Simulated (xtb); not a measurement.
# CH4F2NSi (SMILES C[N][SiH](F)F) at GFN1-xTB

Aim: a structure relaxation of CH4F2NSi. 

Program for the calculation: xtb 6.7.1.

1 further run of the same task is left out (set aside as unsound or not needed).

## 1. The system as given

CH4F2NSi has 9 atoms, charge 0, and is taken as a doublet. As SMILES, `C[N][SiH](F)F`. All atoms were displaced at random from a relaxed shape. The run starts from this shape.

Bond lengths: C1–N2 1.448 Å, N2–Si3 1.766 Å, Si3–F4 1.564 Å, Si3–F5 1.555 Å, C1–H6 1.136 Å, C1–H7 0.993 Å, C1–H8 0.962 Å, Si3–H9 1.473 Å. Some angles: C1–N2–Si3 137.2°, N2–Si3–F4 112.8°, N2–Si3–F5 102.9°, F4–Si3–F5 104.7°, N2–C1–H6 102.7°, N2–C1–H7 109.7°, N2–C1–H8 114.4°, N2–Si3–H9 119.4°, F4–Si3–H9 104.3°, F5–Si3–H9 112.1°.

## 2. A structure relaxation at GFN1-xTB

Input file input.inp:

```
$chrg 0
$spin 1
$end
```

Input file struc.tmol:

```
$coord
      0.296838179656     -2.822230378084     -0.683211583097  c
      1.162219361167     -0.285008494116     -0.137194116648  n
     -0.207359647655      2.649414923987      0.668944150856  si
     -2.151094144923      3.598851123521     -1.345371617166  f
      2.056815708565      4.509207786798      0.452268153407  f
     -0.414303555563     -3.500320803383      1.224637015064  h
      1.744368391120     -3.876640863841     -1.241153221393  h
     -1.027368504914     -2.913371869074     -1.926519092272  h
     -1.548460483780      2.910159334662      3.095163522263  h
$end
```

The run is started by

```console
$ xtb struc.tmol -I input.inp --gfn1 -o loose --parallel 1 | tee run.log
```

What it wrote:

```text
* xtb version 6.7.1
   ID    Z sym.   atoms
    1    6 c      1
    2    7 n      2
    3   14 si     3
    4    9 f      4, 5
    5    1 h      6-9

           -------------------------------------------------
          |                Calculation Setup                |
           -------------------------------------------------

          program call               : xtb struc.tmol -I input.inp --gfn1 -o loose --parallel 1
          coordinate file            : struc.tmol
          omp threads                :                     1

########################################################################
[WARNING] Please study the warnings concerning your input carefully
-1- prog_main_parseArguments: The use of '--gfn1' is discouraged, please use '--gfn 1' next time
########################################################################

           -------------------------------------------------
          |                 G F N 1 - x T B                 |
           -------------------------------------------------

      * Hamiltonian:
        H0-scaling (s, p, d)           1.850000    2.250000    2.000000
        zeta-weighting                 0.000000
      * Dispersion:
        s8                             2.400000
        a1                             0.630000
        a2                             5.000000
        s9                             0.000000
      * Repulsion:
        kExp                           1.500000
        rExp                           1.000000
      * Coulomb:
        alpha                          2.000000
        third order                    atomic
        anisotropic                    false
      * Halogen bond correction:
        rad-scale                      1.300000
        damping                        0.440000

          ...................................................
          :                      SETUP                      :
          :.................................................:
          :  # basis functions                  34          :
          :  # atomic orbitals                  33          :
          :  # shells                           19          :
          :  # electrons                        31          :
          :  # halogen bonds                     0          :
          :  max. iterations                   250          :
          :  Hamiltonian                  GFN1-xTB          :
          :  restarted?                      false          :
          :  GBSA solvation                  false          :
          :  PC potential                    false          :
          :  electronic temp.          300.0000000     K    :
          :  accuracy                    1.0000000          :
          :  -> integral cutoff          0.2500000E+02      :
          :  -> integral neglect         0.1000000E-07      :
          :  -> SCF convergence          0.1000000E-05 Eh   :
          :  -> wf. convergence          0.2000000E-04 e    :
          :  Broyden damping             0.4000000          :
          :  net charge                          0          :
          :  unpaired electrons                  1          :
          ...................................................

 iter      E             dE          RMSdq      gap      omega  full diag
   1    -19.8237260 -0.198237E+02  0.765E+00    6.02       0.0  T
   2    -19.8327414 -0.901534E-02  0.453E+00    6.44       1.0  T
   3    -19.8246365  0.810486E-02  0.889E-01    6.40       1.0  T
[... 6 lines of this table left out ...]
  10    -19.8347759 -0.313776E-10  0.166E-05    6.51    2007.9  T

   *** convergence criteria satisfied after 10 iterations ***

         #    Occupation            Energy/Eh            Energy/eV
      -------------------------------------------------------------
         1        2.0000           -0.8333388             -22.6763
       ...           ...                  ...                  ...
        10        2.0000           -0.5422249             -14.7547
        11        2.0000           -0.5380629             -14.6414
        12        2.0000           -0.5193784             -14.1330
[... 8 lines of this table left out ...]
        21                         -0.0714202              -1.9434
       ...                                ...                  ...
        33                          1.2349172              33.6038
      -------------------------------------------------------------
                  HL-Gap            0.2392169 Eh            6.5094 eV
             Fermi-level           -0.3408130 Eh           -9.2740 eV

 SCC (total)                   0 d,  0 h,  0 min,  0.005 sec
 SCC setup                      ...        0 min,  0.000 sec (  1.113%)
 Dispersion                     ...        0 min,  0.000 sec (  0.519%)
 classical contributions        ...        0 min,  0.000 sec (  0.219%)
 integral evaluation            ...        0 min,  0.001 sec ( 24.617%)
 iterations                     ...        0 min,  0.001 sec ( 29.016%)
 molecular gradient             ...        0 min,  0.002 sec ( 43.051%)
 printout                       ...        0 min,  0.000 sec (  1.368%)

[... 3 lines left out ...]
         :: total energy             -19.684118155356 Eh    ::
[... 38 lines left out ...]
          :   energy convergence         0.5000000E-04 Eh   :
          :   grad. convergence          0.4000000E-02 Eh/α :
[... 26 lines left out ...]
 * total energy  :   -19.6841182 Eh     change       -0.4547474E-12 Eh
[... 16 lines left out ...]
 * total energy  :   -19.7082002 Eh     change       -0.2408203E-01 Eh
[... 16 lines left out ...]
 * total energy  :   -19.7114767 Eh     change       -0.3276556E-02 Eh
[... 16 lines left out ...]
 * total energy  :   -19.7128718 Eh     change       -0.1395021E-02 Eh
[... 16 lines left out ...]
 * total energy  :   -19.7138373 Eh     change       -0.9654951E-03 Eh
[... 16 lines left out ...]
 * total energy  :   -19.7148822 Eh     change       -0.1044911E-02 Eh
[... 18 lines left out ...]
 * total energy  :   -19.7155604 Eh     change       -0.6782543E-03 Eh
[... 18 lines left out ...]
 * total energy  :   -19.7159485 Eh     change       -0.3881259E-03 Eh
[... 18 lines left out ...]
 * total energy  :   -19.7161796 Eh     change       -0.2311000E-03 Eh
[... 18 lines left out ...]
 * total energy  :   -19.7164038 Eh     change       -0.2241407E-03 Eh
[... 18 lines left out ...]
 * total energy  :   -19.7164819 Eh     change       -0.7806748E-04 Eh
[... 18 lines left out ...]
 * total energy  :   -19.7165176 Eh     change       -0.3574482E-04 Eh
[... 4 lines left out ...]
   *** GEOMETRY OPTIMIZATION CONVERGED AFTER 12 ITERATIONS ***
[... 2 lines left out ...]
 total energy gain   :        -0.0323994 Eh      -20.3310 kcal/mol
[... 15 lines left out ...]
 final structure:
[... 33 lines left out ...]
          |                Final Singlepoint                |
[... 19 lines left out ...]
          :  -> SCF convergence          0.1000000E-05 Eh   :
          :  -> wf. convergence          0.2000000E-04 e    :
[... 10 lines left out ...]
   *** convergence criteria satisfied after 3 iterations ***

         #    Occupation            Energy/Eh            Energy/eV
      -------------------------------------------------------------
         1        2.0000           -0.8242142             -22.4280
       ...           ...                  ...                  ...
        10        2.0000           -0.5350969             -14.5607
        11        2.0000           -0.5304893             -14.4353
        12        2.0000           -0.5159532             -14.0398
[... 8 lines of this table left out ...]
        21                         -0.0824296              -2.2430
       ...                                ...                  ...
        33                          1.4362495              39.0823
      -------------------------------------------------------------
                  HL-Gap            0.2490719 Eh            6.7776 eV
             Fermi-level           -0.3422005 Eh           -9.3117 eV

 SCC (total)                   0 d,  0 h,  0 min,  0.004 sec
 SCC setup                      ...        0 min,  0.000 sec (  0.844%)
 Dispersion                     ...        0 min,  0.000 sec (  0.337%)
 classical contributions        ...        0 min,  0.000 sec (  0.138%)
 integral evaluation            ...        0 min,  0.001 sec ( 30.996%)
 iterations                     ...        0 min,  0.000 sec ( 10.159%)
 molecular gradient             ...        0 min,  0.002 sec ( 55.776%)
 printout                       ...        0 min,  0.000 sec (  1.640%)

         :::::::::::::::::::::::::::::::::::::::::::::::::::::
         ::                     SUMMARY                     ::
         :::::::::::::::::::::::::::::::::::::::::::::::::::::
         :: total energy             -19.716517598179 Eh    ::
         :: gradient norm              0.002768996985 Eh/a0 ::
         :: HOMO-LUMO gap              6.777590366107 eV    ::
         ::.................................................::
         :: SCC energy               -19.835463777671 Eh    ::
         :: -> electrostatic           0.036475769640 Eh    ::
         :: repulsion energy           0.121276309524 Eh    ::
         :: dispersion energy         -0.002330130031 Eh    ::
         :: halogen bond corr.         0.000000000000 Eh    ::
         :: add. restraining           0.000000000000 Eh    ::
         :: total charge               0.000000000000 e     ::
         :::::::::::::::::::::::::::::::::::::::::::::::::::::

           -------------------------------------------------
          |                Property Printout                |
           -------------------------------------------------

    * Orbital Energies and Occupations

         #    Occupation            Energy/Eh            Energy/eV
      -------------------------------------------------------------
         1        2.0000           -0.8242142             -22.4280
       ...           ...                  ...                  ...
         4        2.0000           -0.6429445             -17.4954
         5        2.0000           -0.5798545             -15.7786
         6        2.0000           -0.5542725             -15.0825
[... 20 lines of this table left out ...]
        27                          0.2246126               6.1120
       ...                                ...                  ...
        33                          1.4362495              39.0823
      -------------------------------------------------------------
                  HL-Gap            0.2490719 Eh            6.7776 eV
             Fermi-level           -0.3422005 Eh           -9.3117 eV

  Mulliken/CM5 charges         n(s)   n(p)   n(d)
     1c     0.08368  0.00888   0.974  2.942  0.000
     2n    -0.26888 -0.42358   1.510  3.759  0.000
     3si    0.52936  0.43088   0.961  1.381  1.129
[... 5 lines of this table left out ...]
     9h    -0.02700  0.07111   1.027  0.000  0.000

Wiberg/Mayer (AO) data.
largest (>0.10) Wiberg bond orders for each atom

 ---------------------------------------------------------------------------
     #   Z sym  total        # sym  WBO       # sym  WBO       # sym  WBO
 ---------------------------------------------------------------------------
     1   6 c    3.970 --     2 n    1.073     6 h    0.978     7 h    0.946
                             8 h    0.928
     2   7 n    2.639 --     3 si   1.399     1 c    1.073
     3  14 si   4.895 --     2 n    1.399     5 f    1.252     4 f    1.250
                             9 h    0.943
     4   9 f    1.319 --     3 si   1.250
     5   9 f    1.320 --     3 si   1.252
     6   1 h    1.002 --     1 c    0.978
     7   1 h    1.000 --     1 c    0.946
     8   1 h    0.995 --     1 c    0.928
     9   1 h    0.992 --     3 si   0.943
 ---------------------------------------------------------------------------

Topologies differ in total number of bonds
Writing topology from bond orders to xtbtopo.mol

 dipole moment from electron density (au)
     X       Y       Z
  -0.1255  -1.2578   0.2182  total (Debye):    3.260

           -------------------------------------------------
          |                Geometry Summary                 |
           -------------------------------------------------

      molecular mass/u    :       96.1315071
   center of mass at/Å    :       -0.0007313       1.0336099      -0.0325561
  moments of inertia/u·Å² :        0.7611248E+02   0.1905663E+03   0.2433466E+03
rotational constants/cm⁻¹ :        0.2214831E+00   0.8846070E-01   0.6927416E-01

 * 8 selected distances

     #   Z          #   Z                                           value/Å
     1   6 c        2   7 n                                       1.4029034
     2   7 n        3  14 si                                      1.6745905 (max)
     3  14 si       4   9 f                                       1.5867713
     3  14 si       5   9 f                                       1.5861862
     1   6 c        6   1 h                                       1.0957473 (min)
     1   6 c        7   1 h                                       1.0966166
     1   6 c        8   1 h                                       1.0996677
     3  14 si       9   1 h                                       1.4273455

 * 5 distinct bonds (by element types)

   Z      Z             #   av. dist./Å        max./Å        min./Å
   1 H    6 C           3     1.0973439     1.0996677     1.0957473
   6 C    7 N           1     1.4029034     1.4029034     1.4029034
   1 H   14 Si          1     1.4273455     1.4273455     1.4273455
   7 N   14 Si          1     1.6745905     1.6745905     1.6745905
   9 F   14 Si          2     1.5864787     1.5867713     1.5861862

optimized geometry written to: xtbopt.tmol

           -------------------------------------------------
          | TOTAL ENERGY              -19.716517598179 Eh   |
          | GRADIENT NORM               0.002768996985 Eh/α |
          | HOMO-LUMO GAP               6.777590366107 eV   |
           -------------------------------------------------

------------------------------------------------------------------------
------------------------------------------------------------------------
 total:
 * wall-time:     0 d,  0 h,  0 min,  0.068 sec
 *  cpu-time:     0 d,  0 h,  0 min,  0.068 sec
 * ratio c/w:     1.000 speedup
 SCF:
 * wall-time:     0 d,  0 h,  0 min,  0.005 sec
 *  cpu-time:     0 d,  0 h,  0 min,  0.005 sec
 * ratio c/w:     0.998 speedup
 ANC optimizer:
 * wall-time:     0 d,  0 h,  0 min,  0.058 sec
 *  cpu-time:     0 d,  0 h,  0 min,  0.058 sec
 * ratio c/w:     1.000 speedup
```

Standard error:

```text
normal termination of xtb
```

Run time: 0.086 s. Hardware: 1 thread of Intel Xeon 6975P-C (Granite Rapids), shared host.

Steps, from the record of the run:

```tsv
step	energy from the first frame kept (eV)
0	0.0000
1	-0.6553
2	-0.7445
3	-0.7824
4	-0.8087
5	-0.8371
6	-0.8556
7	-0.8661
8	-0.8724
9	-0.8785
10	-0.8807
11	-0.8816
```

After the run. Bond lengths: C1–N2 1.403 Å, N2–Si3 1.675 Å, Si3–F4 1.587 Å, Si3–F5 1.586 Å, C1–H6 1.096 Å, C1–H7 1.097 Å, C1–H8 1.100 Å, Si3–H9 1.427 Å. Some angles: C1–N2–Si3 167.4°, N2–Si3–F4 107.7°, N2–Si3–F5 107.8°, F4–Si3–F5 108.4°, N2–C1–H6 113.5°, N2–C1–H7 109.6°, N2–C1–H8 108.8°, N2–Si3–H9 118.4°, F4–Si3–H9 107.2°, F5–Si3–H9 107.0°.

## 3. What came out

Level: GFN1-xTB.

| quantity | value |
| --- | --- |
| total energy at the end | -19.71652 Eh |
| dipole moment | 3.26 D |
| HOMO energy (partly filled) | -10.97 eV |
| LUMO energy | -4.19 eV |
| dispersion energy | -6.12 kJ/mol |

In words: At the final geometry: Bond lengths: C1–N2 1.403 Å, N2–Si3 1.675 Å, Si3–F4 1.587 Å, Si3–F5 1.586 Å, C1–H6 1.096 Å, C1–H7 1.097 Å, C1–H8 1.100 Å, Si3–H9 1.427 Å. Some angles: C1–N2–Si3 167.4°, N2–Si3–F4 107.7°, N2–Si3–F5 107.8°, F4–Si3–F5 108.4°, N2–C1–H6 113.5°, N2–C1–H7 109.6°, N2–C1–H8 108.8°, N2–Si3–H9 118.4°, F4–Si3–H9 107.2°, F5–Si3–H9 107.0°. The optimisation took 12 steps and changed the energy by -0.882 eV.
